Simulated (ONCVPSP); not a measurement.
**An ONCV potential for radium, from input to tests**

Do these settings give a usable potential? It is generated, then checked for transferability, scattering, ghosts and hardness.

Method: ONCVPSP 4.0.1, LDA (Perdew-Wang 92), scalar-relativistic.

## (1) The design

Typed settings, in words:

| Property | Result |
| --- | --- |
| element | radium (Ra, Z = 88) |
| type | optimised norm-conserving Vanderbilt (ONCV) |
| frozen core | [Xe] 4f14 5d10 6s2 |
| valence charge | 8 |
| reference configuration | 6p6 7s2 |
| partial waves | 7s: rc 3.85 bohr, ncon 4, nbas 8, qcut 1.5 1/bohr, 1 projector; 6p: rc 2.40 bohr, ncon 3, nbas 7, qcut 3.2 1/bohr, 2 projectors, debl 1.1 Ha; d scattering state at 0.41 Ha: rc 3.55 bohr, ncon 5, nbas 9, qcut 2.4 1/bohr, 3 projectors, debl 3.2 Ha |
| local potential | polynomial inside 1.90 bohr (lpopt 5, dvloc0 6 Ha) |
| core correction | Teter function, fcfact 5.75, rcfact 1.4 |

An earlier all-electron run gives the scale for the radii.

All-electron outer shells of the reference configuration (LDA (PZ), scalar-relativistic, ld1.x):

```json
{"shell": "6p", "level (eV)": "-16.70", "outermost node (bohr)": "0.98", "outermost maximum (bohr)": "1.84"}
{"shell": "7s", "level (eV)": "-3.42", "outermost node (bohr)": "1.99", "outermost maximum (bohr)": "4.00"}
{"shell": "6d", "level (eV)": "-1.44", "outermost node (bohr)": "1.22", "outermost maximum (bohr)": "3.03"}
{"shell": "7p", "level (eV)": "-1.06", "outermost node (bohr)": "2.56", "outermost maximum (bohr)": "5.74"}
```

## (2) Generating the potential

Ra.dat reads:

```
# ATOM AND REFERENCE CONFIGURATION
# atsym  z   nc   nv     iexc    psfile
  Ra 88.00   14    2  -001012      upf
#
#   n    l    f
    1    0    2.00
    2    0    2.00
    2    1    6.00
    3    0    2.00
    3    1    6.00
    3    2   10.00
    4    0    2.00
    4    1    6.00
    4    2   10.00
    4    3   14.00
    5    0    2.00
    5    1    6.00
    5    2   10.00
    6    0    2.00
    6    1    6.00
    7    0    2.00
#
# PSEUDOPOTENTIAL AND OPTIMIZATION
# lmax
    2
#
#   l,   rc,      ep,       ncon, nbas, qcut
    0    3.85    0.00    4    8    1.50
    1    2.40    0.00    3    7    3.20
    2    3.55    0.41    5    9    2.40
#
# LOCAL POTENTIAL
# lloc, lpopt,  rc(5),   dvloc0
    4    5    1.90    6.00
#
# VANDERBILT-KLEINMAN-BYLANDER PROJECTORs
# l, nproj, debl
    0    1    2.80
    1    2    1.10
    2    3    3.20
#
# MODEL CORE CHARGE
# icmod, fcfact, rcfact
    3    5.75    1.40
#
# LOG DERIVATIVE ANALYSIS
# epsh1, epsh2, depsh
   -2.00    5.00    0.02
#
# OUTPUT GRID
# rlmax, drl
    6.00    0.01
#
# TEST CONFIGURATIONS
# ncnf
    4
# nvcnf
#   n    l    f
    2
    6    1    6.00
    7    0    1.00
#
    2
    6    1    6.00
    7    0    0.00
#
    2
    6    1    6.00
    7    0    1.50
#
    3
    6    1    6.00
    7    0    0.00
    7    1    1.00
#
```

Command:

```console
$ oncvpsp.x < Ra.dat > Ra.out
```

The output, Ra.out (without the consistency checks and plot data):

```text
ONCVPSP  (Optimized Norm-Conservinng Vanderbilt PSeudopotential)
scalar-relativistic version 4.0.1

#   n    l    f        energy (Ha)
    1    0    2.00    -3.8280008E+03
    2    0    2.00    -7.0354334E+02
    2    1    6.00    -5.9274593E+02
    3    0    2.00    -1.7450293E+02
    3    1    6.00    -1.4339608E+02
    3    2   10.00    -1.1457875E+02
    4    0    2.00    -4.2779981E+01
    4    1    6.00    -3.2604819E+01
    4    2   10.00    -2.1757644E+01
    4    3   14.00    -1.0025042E+01
    5    0    2.00    -8.9137668E+00
    5    1    6.00    -5.8653871E+00
    5    2   10.00    -2.5450789E+00
    6    0    2.00    -1.2931761E+00
    6    1    6.00    -6.1382300E-01
    7    0    2.00    -1.2571718E-01

Reference configufation results
  iterations    23
  all-electron total energy (Ha)   -2.49615290D+04

Begin loop to  construct optimized pseudo wave functions
and semi-local pseudopoentials for all angular momenta

Calculating optimized projector #   1

 for l=   0

    Fraction of norm inside rc  0.326181
    Optimizing pswf for qcut=   1.50 a_B^-1,  ecut=   1.12 Ha
    Residual kinetic energy error=  1.59D-03 Ha

    Energy error per electron        Cutoff
         Ha          eV             Ha
         0.01000     0.27211        0.62
         0.00100     0.02721        1.49
         0.00010     0.00272        5.86
         0.00001     0.00027       10.68

   Wellstate for l =  1  n =  7
     eigenvalue =   0.4862
     asymptotic potential =   0.9862
     half-point radius =  3.9590

Calculating optimized projector #   1

 for l=   1

    Fraction of norm inside rc  0.708370
    Optimizing pswf for qcut=   3.20 a_B^-1,  ecut=   5.12 Ha
    Residual kinetic energy error=  8.02D-04 Ha

    Energy error per electron        Cutoff
         Ha          eV             Ha
         0.01000     0.27211        2.52
         0.00100     0.02721        4.30
         0.00010     0.00272       27.14
         0.00001     0.00027       52.57

Calculating optimized projector #   2

 for l=   1

    Fraction of norm inside rc  0.181349
    Optimizing pswf for qcut=   3.20 a_B^-1,  ecut=   5.12 Ha
    Residual kinetic energy error=  2.00D-03 Ha

    Energy error per electron        Cutoff
         Ha          eV             Ha
         0.01000     0.27211        2.95
         0.00100     0.02721        6.00
         0.00010     0.00272       19.43
         0.00001     0.00027       33.26

WARNING wellstate: moderately localized bound state found for n= 6 l=  2
WARNING scattering state with energy  0.05000000
WARNING will be used for the first projector

   Wellstate for l =  2  n =  7
     eigenvalue =   0.0500
     asymptotic potential =   0.5500
     half-point radius = 25.0336

   Wellstate for l =  2  n = 10
     eigenvalue =   3.2500
     asymptotic potential =   3.7500
     half-point radius =  5.9319

   Wellstate for l =  2  n = 12
     eigenvalue =   6.4500
     asymptotic potential =   6.9500
     half-point radius =  5.7240

Calculating optimized projector #   1

 for l=   2

    Fraction of norm inside rc  0.106548
    Optimizing pswf for qcut=   2.41 a_B^-1,  ecut=   2.89 Ha
    Residual kinetic energy error=  5.42D-04 Ha

    Energy error per electron        Cutoff
         Ha          eV             Ha
         0.01000     0.27211        1.55
         0.00100     0.02721        2.59
         0.00010     0.00272        4.82
         0.00001     0.00027       18.52

Calculating optimized projector #   2

 for l=   2

    Fraction of norm inside rc  0.178480
    Optimizing pswf for qcut=   2.41 a_B^-1,  ecut=   2.89 Ha
    Residual kinetic energy error=  1.10D+00 Ha

    Energy error per electron        Cutoff
         Ha          eV             Ha
         0.01000     0.27211        5.45
         0.00100     0.02721        7.38
         0.00010     0.00272       23.13
         0.00001     0.00027       28.49

Calculating optimized projector #   3

 for l=   2

    Fraction of norm inside rc  0.143133
    Optimizing pswf for qcut=   2.41 a_B^-1,  ecut=   2.89 Ha
    Residual kinetic energy error=  1.72D+00 Ha

    Energy error per electron        Cutoff
         Ha          eV             Ha
         0.01000     0.27211       10.11
         0.00100     0.02721       14.59
         0.00010     0.00272       36.22
         0.00001     0.00027       42.47

Construct Vanderbilt / Kleinmman-Bylander projectors

B matrix Hermiticity error, ll=   1
   1   2    1.1996E-04

  Orthonormal projector coefficients -1.9100E+00  1.2239E+00

B matrix Hermiticity error, ll=   2
   1   2    4.6118E-05
   1   3    1.2530E-04
   2   3   -1.6423E-04

  Orthonormal projector coefficients  1.2293E+00  1.0114E+00  2.2288E-01

Model core correction analysis
  based on d2Exc/dn_idn_j

d2excae - all-electron derivatives

   -1.847783D-02   -4.020335D-03
   -4.019654D-03   -2.126433D-02

d2excps - pseudofunction derivatives with no core correction

   -2.754565D-02   -4.985130D-03
   -4.984573D-03   -2.160974D-02

rms 2nd derivative error    4.588204E-03

rmatch, rhocmatch    1.6921    1.2009

Teter function model core charge with specified parameters

d2excps - pseudofunction derivatives with core correction

   -1.797359D-02   -4.452610D-03
   -4.451921D-03   -2.149376D-02

rms 2nd derivative error    4.124969E-04

Pseudoatom total energy  -14.507799

Diagnostic tests using Vanderbilt-Kleinman-Bylander pseudopotentials
  1 or more projectors used as specified by nproj input data

   l    rcore       rmatch      e in        delta e   norm test  slope test

   0   3.8632610   3.9805580  -0.1257172  -0.0000001   1.0000002   0.9999651

   1   2.4083166   2.4814383  -0.6138230   0.0000570   1.0000984   1.0002294
   1   2.4083166   2.4814383   0.4861770  -0.0000156   1.0001995   1.0001995

   2   3.5528946   3.6607681   0.0500000   0.0000005   0.9999864   0.9999864
   2   3.5528946   3.6607681   3.2500000   0.0000309   1.0001437   1.0001437
   2   3.5528946   3.6607681   6.4500000   0.0000646   1.0001546   1.0001546

 Testing for bound ghosts
   n   l    E NL Schr. Eq   E Basis Diag.   E Cutoff

   1   0       -0.125717       -0.125050     12.49

   2   1       -0.613766       -0.613749     38.37

   3   2       -0.052695       -0.050777     44.00

 Testing for highly-localized positive-energy ghosts
       l    <radius>/rc     E Basis Diag.   E Cutoff

       0        0.519881        0.006771     12.49  WARNING - GHOST(+)

Test configuration 0

   n   l     f        eae           eps        diff
   1   0  2.0000-3828.00082712
   2   0  2.0000 -703.54333919
   2   1  6.0000 -592.74593243
   3   0  2.0000 -174.50292507
   3   1  6.0000 -143.39608273
   3   2 10.0000 -114.57875471
   4   0  2.0000  -42.77998125
   4   1  6.0000  -32.60481910
   4   2 10.0000  -21.75764357
   4   3 14.0000  -10.02504235
   5   0  2.0000   -8.91376684
   5   1  6.0000   -5.86538710
   5   2 10.0000   -2.54507892
   6   0  2.0000   -1.29317614
   6   1  6.0000   -0.61382300   -0.61376603    5.70D-05
   7   0  2.0000   -0.12571718   -0.12571728   -1.01D-07

    Total energies and differences
      AE_ref= -2.49615290D+04  AE_tst= -2.49615290D+04  dif=  0.00D+00
      PS_ref= -1.45077995D+01  PS_tst= -1.45077995D+01  dif= -1.24D-14
      PSP excitation error=  1.24D-14

Test configuration 1

   n   l     f        eae           eps        diff
   1   0  2.0000-3828.21458637
   2   0  2.0000 -703.75695675
   2   1  6.0000 -592.95953703
   3   0  2.0000 -174.71650862
   3   1  6.0000 -143.60966154
   3   2 10.0000 -114.79233660
   4   0  2.0000  -42.99347686
   4   1  6.0000  -32.81829652
   4   2 10.0000  -21.97110571
   4   3 14.0000  -10.23849662
   5   0  2.0000   -9.12688061
   5   1  6.0000   -6.07836360
   5   2 10.0000   -2.75775497
   6   0  2.0000   -1.50427127
   6   1  6.0000   -0.82222131   -0.81595562    6.27D-03
   7   0  1.0000   -0.29234678   -0.29107047    1.28D-03

    Total energies and differences
      AE_ref= -2.49615290D+04  AE_tst= -2.49613217D+04  dif=  2.07D-01
      PS_ref= -1.45077995D+01  PS_tst= -1.43010444D+01  dif=  2.07D-01
      PSP excitation error=  5.74D-04

Test configuration 2

   n   l     f        eae           eps        diff
   1   0  2.0000-3828.46348848
   2   0  2.0000 -704.00557864
   2   1  6.0000 -593.20813581
   3   0  2.0000 -174.96505442
   3   1  6.0000 -143.85819829
   3   2 10.0000 -115.04088000
   4   0  2.0000  -43.24184525
   4   1  6.0000  -33.06662918
   4   2 10.0000  -22.21940855
   4   3 14.0000  -10.48678390
   5   0  2.0000   -9.37450397
   5   1  6.0000   -6.32572367
   5   2 10.0000   -3.00454687
   6   0  2.0000   -1.74798943
   6   1  6.0000   -1.06077820   -1.05623444    4.54D-03

    Total energies and differences
      AE_ref= -2.49615290D+04  AE_tst= -2.49609413D+04  dif=  5.88D-01
      PS_ref= -1.45077995D+01  PS_tst= -1.39202346D+01  dif=  5.88D-01
      PSP excitation error=  1.68D-04

Test configuration 3

   n   l     f        eae           eps        diff
   1   0  2.0000-3828.10269756
   2   0  2.0000 -703.64515622
   2   1  6.0000 -592.84774397
   3   0  2.0000 -174.60473069
   3   1  6.0000 -143.49788647
   3   2 10.0000 -114.68055960
   4   0  2.0000  -42.88175375
   4   1  6.0000  -32.70658459
   4   2 10.0000  -21.85940317
   4   3 14.0000  -10.12679897
   5   0  2.0000   -9.01539209
   5   1  6.0000   -5.96695896
   5   2 10.0000   -2.64653369
   6   0  2.0000   -1.39402025
   6   1  6.0000   -0.71358243   -0.71086388    2.72D-03
   7   0  1.5000   -0.20652691   -0.20593934    5.88D-04

    Total energies and differences
      AE_ref= -2.49615290D+04  AE_tst= -2.49614462D+04  dif=  8.28D-02
      PS_ref= -1.45077995D+01  PS_tst= -1.44251233D+01  dif=  8.27D-02
      PSP excitation error=  1.23D-04

Test configuration 4

   n   l     f        eae           eps        diff
   1   0  2.0000-3828.26387439
   2   0  2.0000 -703.80626770
   2   1  6.0000 -593.00880154
   3   0  2.0000 -174.76592603
   3   1  6.0000 -143.65907089
   3   2 10.0000 -114.84174750
   4   0  2.0000  -43.04289008
   4   1  6.0000  -32.86769748
   4   2 10.0000  -22.02049785
   4   3 14.0000  -10.28788832
   5   0  2.0000   -9.17605583
   5   1  6.0000   -6.12743462
   5   2 10.0000   -2.80661059
   6   0  2.0000   -1.55209162
   6   1  6.0000   -0.86760394   -0.86307329    4.53D-03
   7   1  1.0000   -0.20063964   -0.20038792    2.52D-04

    Total energies and differences
      AE_ref= -2.49615290D+04  AE_tst= -2.49612047D+04  dif=  3.24D-01
      PS_ref= -1.45077995D+01  PS_tst= -1.41834269D+01  dif=  3.24D-01
      PSP excitation error= -1.10D-04
```

Wall time 7 s (1 thread of Intel Xeon Platinum 8375C at 2.90GHz, shared host).

The projector energies used in the d channel were 0.050, 3.250, 6.450 Ha; the program set a typed value aside.

Partial waves on a coarse radial grid (AE all-electron, PS pseudo):

```csv
r (bohr),6p AE,6p PS
0.192,0.0530,0.0213
0.385,0.1031,0.0820
0.578,-0.3718,0.1736
0.770,-0.3499,0.2858
0.962,-0.0304,0.4088
1.155,0.3199,0.5294
1.348,0.5830,0.6320
1.540,0.7381,0.7064
1.732,0.8038,0.7515
1.925,0.8054,0.7682
2.118,0.7657,0.7527
2.310,0.7030,0.7022
2.502,0.6296,0.6295
2.695,0.5533,0.5533
2.888,0.4796,0.4796
3.080,0.4117,0.4117
3.272,0.3506,0.3506
3.465,0.2964,0.2964
3.658,0.2492,0.2492
3.850,0.2089,0.2089
4.043,0.1743,0.1743
4.235,0.1452,0.1452
4.428,0.1205,0.1205
4.620,0.0999,0.0999
4.812,0.0826,0.0826
5.005,0.0682,0.0682
```

Densities times 4π (e/bohr³); a dash where the program caps the true core:

```csv
r (bohr),pseudo valence,true core,model core
0.192,0.07575,–,6.763
0.578,0.5434,–,5.715
0.962,1.087,–,4.065
1.348,1.327,4.678,2.395
1.732,1.144,1.036,1.15
2.118,0.7801,0.2634,0.4293
2.502,0.4104,0.07059,0.1172
2.888,0.2041,0.0189,0.01962
3.272,0.1114,0.005081,0.00117
3.658,0.06827,0.001354,3.942e-05
4.043,0.04569,0.0003617,0.0001341
4.428,0.03202,9.664e-05,2.572e-05
4.812,0.02283,2.596e-05,6.837e-07
```

## (3) Transferability, from the output's test configurations

The tests as a table, with energies relative to 6p6 7s2.

```csv
valence configuration,charge,ΔE all-electron (eV),error AE − PS (meV)
6p6 7s1,+1,5.642,+16
6p6 7s0,+2,15.993,+4.6
6p6 7s1.5,+0.5,2.253,+3.3
6p6 7s0 7p1,+1,8.824,-3.0
```

## (4) Does it scatter like the atom?

Taken from the files of the generation run. The phase is arctan(r·R′/R) of the radial function R, unwrapped, with energies in Ha. A pole is an energy at which the radial function vanishes at the test radius. The pseudo phase is shifted by a multiple of π to meet the all-electron one at the reference energy. Levels narrower than the energy grid can be missing from the poles. The last column is the largest difference on the grid between −0.5 and +0.5 Ha.

| channel | radius (bohr) | reference (Ha) | poles AE | poles PS | window around the reference with phases within 0.05 rad (Ha) | largest difference near zero (rad) |
| --- | --- | --- | --- | --- | --- | --- |
| s | 3.91 | -0.13 | -1.28, 0.51, 2.76 | 0.00, 0.58, 1.98, 4.15 | -1.2 to 0.0 | 3.111 |
| p | 2.44 | -0.61 | 0.13 | 0.13, 3.50 | below 1.7 | 0.000 |
| d | 3.60 | 0.05 | 0.33, 2.39 | 0.33, 2.39 | below 1.0 | 0.003 |

Phases (rad) along the scan:

```csv
E (Ha),s AE,s PS,d AE,d PS
-1.98,1.407,-1.733,1.403,1.403
-1.62,1.378,-1.758,1.380,1.379
-1.26,-1.715,-1.797,1.344,1.344
-0.90,-1.855,-1.873,1.281,1.281
-0.54,-2.059,-2.086,1.119,1.119
-0.18,-3.511,-3.520,-0.048,-0.050
0.18,-4.539,-7.636,-1.449,-1.449
0.54,-4.724,-7.839,-1.695,-1.697
0.90,-4.859,-7.986,-2.067,-2.088
1.26,-5.255,-9.189,-4.076,-4.113
1.62,-7.404,-10.866,-4.528,-4.534
1.98,-7.710,-10.995,-4.641,-4.644
2.34,-7.797,-11.095,-4.704,-4.705
2.70,-7.847,-11.434,-4.758,-4.759
3.06,-7.890,-13.812,-4.829,-4.829
3.42,-7.945,-14.031,-4.999,-5.000
3.78,-8.067,-14.095,-6.642,-6.669
4.14,-9.237,-14.136,-7.618,-7.623
4.50,-10.757,-14.174,-7.744,-7.747
4.86,-10.891,-14.230,-7.797,-7.798
```

## (5) Convergence and ghost test

Read off the output, the cutoffs (Ha) at which the residual kinetic energy of the hardest occupied pseudo-wave falls to 1 and 0.1 mHa per electron: 4.3 Ha and 27 Ha.

The program's own ghost test: no bound ghost flagged; GHOST(+) flagged for s at 0.18 eV.

Cutoff (Ha) at which the first wave of each channel reaches a given error (Ha per electron):

```csv
error,s,p,d
1.0e-02,0.6,2.5,1.5
3.2e-03,0.9,3.0,2.1
1.0e-03,1.5,4.3,2.6
3.2e-04,2.7,15.8,3.1
1.0e-04,5.9,27.1,4.8
3.2e-05,9.5,37.3,10.5
1.0e-05,10.7,52.6,18.5
```

## (6) Results

```
                                                quantity                      value
  cutoffs for 1 and 0.1 mHa per electron, occupied waves           4.3 Ha and 27 Ha
                                            bound ghosts                 none found
                                          GHOST(+) flags                  s at 0 eV
                            largest test error (AE − PS)       +16 meV, for 6p6 7s1
largest phase difference near zero energy, channels read                  3.111 rad
 rms error of d²Exc/dn², without and with the model core          4.59 and 0.41 mHa
                 projector energies reset by the program  d: 0.050, 3.250, 6.450 Ha
```

What this shows: By total energies transferability is good: the largest error is 16 meV on 5.6 eV, for 6p6 7s1. By its cutoff, 4.3 Ha for the looser tolerance, it is soft on the atom at that tolerance. The tighter tolerance needs 27 Ha, and converged work needs a cutoff nearer that. At the looser tolerance the 6p wave is the slowest; 7s needs 1 Ha. No bound ghost shows below the valence levels. Near zero energy the largest phase difference among the channels read is 3.11 rad, in the s channel. A step near π is an extra or missing state, not a misfit of shape. The pseudo curves have a pole with no partner nearby in the atom's: s at 0.00 Ha. At positive energy that is a spurious or a displaced resonance. The program also flags highly localised states, GHOST(+) (s).
